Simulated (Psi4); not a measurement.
**SiHF3 (SMILES F[SiH](F)F) at wB97M-V/cc-pVDZ (sweep point 3)**

What is the vertical electron affinity of SiHF3 at wB97M-V/cc-pVDZ (sweep point 3)? 

The results are computed with Psi4 1.11.

**1. Starting point**

SiHF3 has 5 atoms, charge 0, and is taken as a singlet. SMILES: `F[SiH](F)F`. Geometry: relaxed at PBE0-D4/def2-TZVP.

Bond lengths: F1–Si2 1.573 Å, Si2–F3 1.573 Å, Si2–F4 1.573 Å, Si2–H5 1.461 Å. Angles: F1–Si2–F3 108.3°, F1–Si2–F4 108.3°, F3–Si2–F4 108.3°, F1–Si2–H5 110.7°, F3–Si2–H5 110.7°, F4–Si2–H5 110.7°.

**2. A single-point energy at wB97M-V/cc-pVDZ (sweep point 3)**

Contents of job.in:

```
memory 1600 mb

molecule m {
  0 1
  F     -0.447100    -0.082200     1.491300
  Si     0.040700     0.001700    -0.001800
  F     -0.597100     1.281400    -0.657200
  F     -0.495900    -1.263300    -0.767200
  H      1.499400     0.062400    -0.065100
  symmetry c1
}

set {
  basis cc-pVDZ
  puream true
  scf_type pk
  dft_radial_points 35
  dft_spherical_points 110
}

result, w = energy("wb97m-v", return_wfn=True)
```

The run is started by

```console
$ psi4 -i job.in -o job.out -n 1
```

job.out:

```text
[...]
  Running in c1 symmetry.
[...]
  Nuclear repulsion =  188.407850402666924
[...]
  Multiplicity = 1
[...]
  Nalpha       = 21
  Nbeta        = 21
[...]
    Number of basis functions: 65
[...]
   @RKS iter   1:  -589.61159193419417   -5.78606e-01   8.10355e-03 ADIIS/DIIS
[...]
   @RKS iter   7:  -589.70621368671118   -6.75004e-09   6.38944e-07 DIIS
[...]
    Orbital Energies [Eh]
    ---------------------
    Doubly Occupied:
       1A    -66.549890     2A    -24.938619     3A    -24.938496
       4A    -24.938464     5A     -5.571096     6A     -3.886363
       7A     -3.886353     8A     -3.882393     9A     -1.375353
      10A     -1.345902    11A     -1.345855    12A     -0.719447
      13A     -0.632945    14A     -0.632878    15A     -0.623762
      16A     -0.577717    17A     -0.577690    18A     -0.552177
      19A     -0.552094    20A     -0.534748    21A     -0.490690
[...]
  @RKS Final Energy:  -589.70621368671118
   => Energetics <=
    Nuclear Repulsion Energy =            188.4078504026669236
    One-Electron Energy =               -1194.3747802811612928
    Two-Electron Energy =                 455.6084188560064945
    DFT Exchange-Correlation Energy =     -39.5232477990269899
    Empirical Dispersion Energy =           0.0000000000000000
    VV10 Nonlocal Energy =                  0.1755451348037198
    Total Energy =                       -589.7062136867110667
[...]
 Multipole Moments:
 ------------------------------------------------------------------------------------
     Multipole            Electronic (a.u.)      Nuclear  (a.u.)        Total (a.u.)
 ------------------------------------------------------------------------------------
 L = 1.  Multiply by 2.5417464519 to convert [e a0] to [Debye]
 Dipole X            :         -1.7610497            2.2804039            0.5193541
 Dipole Y            :         -0.0731240            0.0949100            0.0217859
 Dipole Z            :          0.0769035           -0.0990473           -0.0221438
 Magnitude           :                                                    0.5202823
[...]
```

It took 20 s on 1 thread of AMD EPYC 9R45 (Zen 5), shared host; peak memory 0.4 GiB.

**3. The doublet anion, same level**

Contents of f3hsi.dat:

```
memory 1.6 GB

molecule {
  -1 2
  F     -0.447100    -0.082200     1.491300
  Si     0.040700     0.001700    -0.001800
  F     -0.597100     1.281400    -0.657200
  F     -0.495900    -1.263300    -0.767200
  H      1.499400     0.062400    -0.065100
  units angstrom
  symmetry c1
}

set {
  basis cc-pVDZ
  reference uks
  puream true
  scf_type pk
  dft_radial_points 35
  dft_spherical_points 110
  maxiter 150
}

E = energy("wb97m-v")
```

The run is started by

```console
$ psi4 -n 1 f3hsi.dat f3hsi.out
```

f3hsi.out:

```text
[...]
  Running in c1 symmetry.
[...]
  Nuclear repulsion =  188.407850402666924
[...]
  Multiplicity = 2
[...]
  Nalpha       = 22
  Nbeta        = 21
[...]
    Number of basis functions: 65
[...]
   @UKS iter   1:  -589.41431924708104   -3.81333e-01   9.73379e-03 ADIIS/DIIS
[...]
   @UKS iter  16:  -589.55468965853390    3.32982e-08   8.95949e-07 DIIS
[...]
   @S^2 Observed:                7.517246708E-01
[...]
    Orbital Energies [Eh]
    ---------------------
    Alpha Occupied:
       1A    -66.243683     2A    -24.671103     3A    -24.670667
       4A    -24.668812     5A     -5.270221     6A     -3.584502
       7A     -3.584474     8A     -3.580451     9A     -1.112119
      10A     -1.085784    11A     -1.084539    12A     -0.463080
      13A     -0.378585    14A     -0.377985    15A     -0.365705
      16A     -0.322562    17A     -0.321964    18A     -0.298198
      19A     -0.297108    20A     -0.277741    21A     -0.240533
      22A      0.162965
    Alpha Virtual:
      23A      0.357969    24A      0.358028    25A      0.418045
[...]
  @UKS Final Energy:  -589.55468965853390
   => Energetics <=
    Nuclear Repulsion Energy =            188.4078504026669236
    One-Electron Energy =               -1205.5644136095888825
    Two-Electron Energy =                 467.1166778442218401
    DFT Exchange-Correlation Energy =     -39.6924412852667032
    Empirical Dispersion Energy =           0.0000000000000000
    VV10 Nonlocal Energy =                  0.1776369894330312
    Total Energy =                       -589.5546896585337890
[...]
 Multipole Moments:
 ------------------------------------------------------------------------------------
     Multipole            Electronic (a.u.)      Nuclear  (a.u.)        Total (a.u.)
 ------------------------------------------------------------------------------------
 L = 1.  Multiply by 2.5417464519 to convert [e a0] to [Debye]
 Dipole X            :         -2.4367675            2.2804039           -0.1563637
 Dipole Y            :         -0.1286728            0.0949100           -0.0337629
 Dipole Z            :          0.1265439           -0.0990473            0.0274966
 Magnitude           :                                                    0.1623133
[...]
```

It took 40 s on 1 thread of AMD EPYC 9R45 (Zen 5), shared host; peak memory 0.41 GiB.

**4. What came out**

Level: wB97M-V/cc-pVDZ (sweep point 3).

| quantity | value |
| --- | --- |
| singlet SiHF3: total energy | -589.70621 Eh |
| singlet SiHF3: dipole moment | 1.32 D |
| singlet SiHF3: HOMO energy | -13.35 eV |
| singlet SiHF3: LUMO energy | 3.60 eV |
| singlet SiHF3: HOMO–LUMO gap | 16.95 eV |
| doublet anion: total energy | -589.55469 Eh |
| doublet anion: HOMO energy (highest over α and β) | 4.43 eV |
| doublet anion: LUMO energy (lowest over α and β) | 9.74 eV |
| doublet anion: ⟨S²⟩ | 0.752 |
| vertical electron affinity (to the doublet anion) | -4.123 eV |

The anion lies 4.12 eV (398 kJ/mol) above the neutral: the electron isn't bound at this level, and such a value depends on the basis. Without diffuse functions anions come out too high. The HOMO (doublet anion) lies at positive energy, 4.43 eV; only total energies tell whether the electron is bound.
